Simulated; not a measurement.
# C2H2 + K: molecular dynamics, part 2 of 2

Aim: follow the two partners and see whether they stay together, part or react. The start is relaxed first. Runs: 150 steps of 0.25 fs under a Langevin thermostat at 100 K; 150 steps of 1 fs under a Nosé-Hoover thermostat at 300 K. SMILES of the start: [K+].C#C.

RKS PBE0/def2-mTZVP. Earlier steps stand in the parts before.

## Step 7: Run 2

150 steps of 1 fs under a Nosé-Hoover thermostat at 300 K, starting from the last frame of an earlier run, with new velocities.

Input file input.yaml:

```yaml
crystal:
  periodic: [false, false, false]
  atoms:
    - { symbol: K, position_ang: [0.085872, -0.105052, -2.652039] }
    - { symbol: C, position_ang: [0.500438, -0.346685, 0.679915] }
    - { symbol: C, position_ang: [-0.530165, 0.279255, 0.693217] }
    - { symbol: H, position_ang: [1.360743, -0.948384, 0.901376] }
    - { symbol: H, position_ang: [-1.44827, 0.855939, 0.701262] }
total_charge: 1
basis:
  gaussian: { orbitals: def2-mTZVP }
hamiltonian:
  xc: pbe0
md:
  timestep: 1.0
  n_steps: 150
  ensemble: nvt_nose_hoover
  temperature: 300.0
  initial_velocities: maxwell_boltzmann
  seed: 555225
  nose_hoover: { tau: 50.0, chain_length: 1 }
scf:
  lower_state_search: "off"
```

Command:

```
> dft run input.yaml --threads 1 --pin off --max-ram 2048MiB --backend cpu --events-out ev --progress --plain --runs-dir out
```

Standard output (excerpt; [...] marks lines left out):

```text
Warning: RAYON_NUM_THREADS=1 ignored (pool sized by the plan → 1); use --threads N
[...]
Functional definition: PBE0
[...]
689 factors; integrals over basis functions are off by at most 5.4e-4 eV
[...]
mean field -18417.69204913 eV, -676.8376988455 hartree, gradient 3.0e-6 eV, S^2 0.000000; 0 other end points of the search recorded, 0 dependent functions left out
[...]
reference -18417.69208645 eV, -676.8377002171 hartree; 16, 16 occupied and 46, 46 virtual orbitals, 689 factors
md step     0: t =     0.00 fs  T =   300.0 K  F+E_penalty+E_count = -18417.69204913 eV  E_kin = 0.116334 eV  conserved = -18417.57571513 eV  (13 SCF iters)
[...]
md step    19: t =    19.00 fs  T =   238.4 K  F+E_penalty+E_count = -18417.66488921 eV  E_kin = 0.092441 eV  conserved = -18417.57537846 eV  (17 SCF iters)
[...]
md step    38: t =    38.00 fs  T =   252.5 K  F+E_penalty+E_count = -18417.66128492 eV  E_kin = 0.097899 eV  conserved = -18417.57596920 eV  (16 SCF iters)
[...]
md step    57: t =    57.00 fs  T =   274.3 K  F+E_penalty+E_count = -18417.65354840 eV  E_kin = 0.106378 eV  conserved = -18417.57615894 eV  (17 SCF iters)
[...]
md step    74: t =    74.00 fs  T =    94.9 K  F+E_penalty+E_count = -18417.55662722 eV  E_kin = 0.036802 eV  conserved = -18417.56930201 eV  (15 SCF iters)
md step    75: t =    75.00 fs  T =   201.1 K  F+E_penalty+E_count = -18417.60092749 eV  E_kin = 0.077972 eV  conserved = -18417.57370901 eV  (14 SCF iters)
```

## Step 8: The log goes on: dynamics from the last frame of an earlier run

Output, continued (excerpt; [...] marks lines left out):

```text
md step    76: t =    76.00 fs  T =   249.7 K  F+E_penalty+E_count = -18417.61998999 eV  E_kin = 0.096833 eV  conserved = -18417.57587849 eV  (15 SCF iters)
[...]
md step    94: t =    94.00 fs  T =   287.7 K  F+E_penalty+E_count = -18417.59445310 eV  E_kin = 0.111581 eV  conserved = -18417.57443999 eV  (14 SCF iters)
[...]
md step   112: t =   112.00 fs  T =   397.0 K  F+E_penalty+E_count = -18417.56823226 eV  E_kin = 0.153959 eV  conserved = -18417.56774518 eV  (15 SCF iters)
[...]
md step   130: t =   130.00 fs  T =   463.2 K  F+E_penalty+E_count = -18417.52132138 eV  E_kin = 0.179627 eV  conserved = -18417.56171561 eV  (17 SCF iters)
[...]
md step   148: t =   148.00 fs  T =   475.4 K  F+E_penalty+E_count = -18417.49066473 eV  E_kin = 0.184339 eV  conserved = -18417.56383136 eV  (17 SCF iters)
[...]
md step   149: t =   149.00 fs  T =   405.0 K  F+E_penalty+E_count = -18417.45977772 eV  E_kin = 0.157056 eV  conserved = -18417.56049754 eV  (17 SCF iters)
[...]
md step   150: t =   150.00 fs  T =   555.8 K  F+E_penalty+E_count = -18417.52123174 eV  E_kin = 0.215515 eV  conserved = -18417.56371598 eV  (17 SCF iters)
Total energy: -18417.52126943 eV, -676.8314228073 hartree
Atom 0 at     0.074429    -0.093918    -2.581795 Å, force     0.047784    -0.034415    -0.020206 eV/Å
Atom 1 at     0.522677    -0.353596     0.629937 Å, force     0.886468    -1.270195     1.092631 eV/Å
Atom 2 at    -0.520992     0.249490     0.537046 Å, force    -0.686914     1.112608    -0.775289 eV/Å
Atom 3 at     1.370666    -1.020141     0.992995 Å, force    -1.506209     1.353366    -0.864650 eV/Å
Atom 4 at    -1.388626     0.932868     0.341424 Å, force     1.258871    -1.161364     0.567514 eV/Å
Dipole moment:     0.022367    -0.013169    -1.123412 e Å
Checks for a lower state left out: stability, starts, cluster_reference, orbital_swaps, neighbouring_geometries, increment
```

Run time: 3.6 min. Hardware: 1 thread of Intel Xeon Platinum 8488C (Sapphire Rapids), shared host; peak memory 0.22 GiB.

## Step 9: Frames and traces

One step in 11; energies are changes from step 0:

| time (fs) | T (K) | potential energy change (meV/atom) | conserved energy change (meV/atom) | closest contact of the partners (Å) |
| --- | --- | --- | --- | --- |
| 0.0 | 300 | 0.0 | 0.00 | 3.37 |
| 11.0 | 200 | 8.5 | 0.51 | 3.37 |
| 22.0 | 164 | 12.2 | 0.92 | 3.39 |
| 33.0 | 252 | 5.6 | -0.04 | 3.37 |
| 44.0 | 129 | 17.5 | 0.81 | 3.34 |
| 55.0 | 146 | 18.2 | 1.02 | 3.32 |
| 66.0 | 220 | 14.4 | 0.12 | 3.33 |
| 77.0 | 179 | 21.3 | 0.96 | 3.33 |
| 88.0 | 207 | 24.6 | 1.57 | 3.30 |
| 99.0 | 332 | 18.3 | 0.16 | 3.27 |
| 110.0 | 421 | 21.6 | 1.65 | 3.29 |
| 121.0 | 264 | 41.9 | 2.50 | 3.32 |
| 132.0 | 742 | 12.0 | 0.92 | 3.30 |
| 143.0 | 596 | 29.0 | 1.22 | 3.26 |
| 150.0 | 556 | 34.2 | 2.40 | 3.19 |

time (fs), T (K) and a bar:
```
      0.0        300 #######
      7.0        181 ##
     13.0        198 ###
     20.0        217 ####
     26.0        129 
     33.0        252 #####
     39.0        214 ####
     46.0        151 #
     52.0        220 ####
     59.0        125 
     65.0        164 ##
     72.0        172 ##
     78.0        144 #
     85.0        352 ##########
     91.0        175 ##
     98.0        224 ####
    104.0        532 #################
    111.0        330 #########
    117.0        332 #########
    124.0        487 ###############
    130.0        463 ##############
    137.0        831 ##############################
    143.0        596 ####################
    150.0        556 ##################
```

Maxima of the velocity power spectrum (cm⁻¹, relative height; resolution about 440 cm⁻¹): 220 (30), 670 (86), 3560 (100).

## Step 10: Frames from the trajectory

Extended XYZ, with forces in eV/Å:

```xyz
5
time_fs=19.0 T=238 dE=0.0272
K     0.097   -0.112   -2.677   -0.036    0.018    0.106
C     0.470   -0.361    0.678   -0.864    1.008   -0.126
C    -0.538    0.310    0.777    0.497   -0.788    0.025
H     1.432   -0.831    0.619   -0.195   -0.051    0.141
H    -1.490    0.794    0.973    0.599   -0.188   -0.147
5
time_fs=38.0 T=252 dE=0.0308
K     0.105   -0.117   -2.693   -0.038    0.027    0.112
C     0.467   -0.313    0.636   -0.878    0.105    0.179
C    -0.563    0.278    0.863    0.576    0.216   -0.118
H     1.316   -0.957    0.591    0.145    0.026   -0.020
H    -1.381    0.932    1.124    0.195   -0.374   -0.152
5
time_fs=56.0 T=231 dE=0.0559
K     0.111   -0.120   -2.701   -0.035    0.026    0.113
C     0.429   -0.321    0.600    1.542   -0.887    0.011
C    -0.537    0.302    0.922   -1.819    0.729    0.039
H     1.351   -0.897    0.567   -0.562    0.393   -0.073
H    -1.490    0.784    1.149    0.874   -0.261   -0.090
5
time_fs=75.0 T=201 dE=0.0911
K     0.114   -0.121   -2.700   -0.076    0.033    0.090
C     0.416   -0.326    0.615    2.506   -1.142   -1.040
C    -0.544    0.296    0.905   -2.303    1.479    1.052
H     1.369   -0.770    0.366   -0.483   -0.018    0.295
H    -1.376    0.849    1.326    0.355   -0.352   -0.396
5
time_fs=94.0 T=288 dE=0.0976
K     0.111   -0.119   -2.689   -0.022    0.033    0.103
C     0.446   -0.289    0.572    1.240   -1.647    0.095
C    -0.548    0.275    0.911   -1.494    1.218   -0.035
H     1.225   -1.046    0.584   -0.178    0.668   -0.184
H    -1.433    0.860    1.127    0.455   -0.272    0.022
5
time_fs=112.0 T=397 dE=0.1238
K     0.105   -0.114   -2.667   -0.053    0.015    0.091
C     0.437   -0.361    0.607    2.403   -0.406   -0.370
C    -0.537    0.306    0.816   -1.673    0.728    0.372
H     1.485   -0.755    0.505   -1.833    0.361    0.262
H    -1.466    0.849    1.079    1.156   -0.698   -0.354
5
time_fs=131.0 T=549 dE=0.1379
K     0.092   -0.105   -2.630   -0.029    0.026    0.068
C     0.491   -0.350    0.637    0.751   -0.821   -0.190
C    -0.540    0.289    0.669   -0.424    0.147    0.531
H     1.417   -1.016    0.634   -1.813    1.439    0.085
H    -1.489    0.843    0.897    1.515   -0.791   -0.493
5
time_fs=150.0 T=556 dE=0.1708
K     0.074   -0.094   -2.582    0.048   -0.034   -0.020
C     0.523   -0.354    0.630    0.886   -1.270    1.093
C    -0.521    0.249    0.537   -0.687    1.113   -0.775
H     1.371   -1.020    0.993   -1.506    1.353   -0.865
H    -1.389    0.933    0.341    1.259   -1.161    0.568
```

Reading of run 2. Against a set 300 K the second half averages 407 K, going from 201 to 556 K over that half. The conserved energy strays from its start by at most 3.29 meV/atom, 14 % of the mean kinetic energy, which is poor: the step of 1 fs is too long for the fastest motion. The bonds all hold. The partners' closest contact goes from 3.37 to 3.19 Å; so short a run doesn't show whether they stay bound.

## Step 11: Results

This closing draws on all 2 parts.

```
                                     quantity                                    value
                      relaxation of the start                  4 moves, 0.046 eV lower
                                run 1: length                     150 steps of 0.25 fs
      run 1: temperature, first and last step                              80 and 65 K
              run 1: temperature, second half               mean 68 K, from 53 to 80 K
         run 1: potential energy, second half   +4 meV/atom from this run's first step
                run 1: bonds formed or broken                                        0
                                run 2: length                        150 steps of 1 fs
      run 2: temperature, first and last step                            300 and 556 K
              run 2: temperature, second half             mean 407 K, from 74 to 831 K
         run 2: potential energy, second half  +24 meV/atom from this run's first step
run 2: largest change of the conserved energy                            3.29 meV/atom
                run 2: bonds formed or broken                                        0
```

**Reading.** Mean temperatures of the second halves: 68 K, 407 K. No bond formed or broke in any run. In the last run: the partners' closest contact goes from 3.37 to 3.19 Å; so short a run doesn't show whether they stay bound. Averages from a run of 150 fs with 5 atoms are rough. The nuclei move classically, without zero-point motion, which matters most for hydrogen.
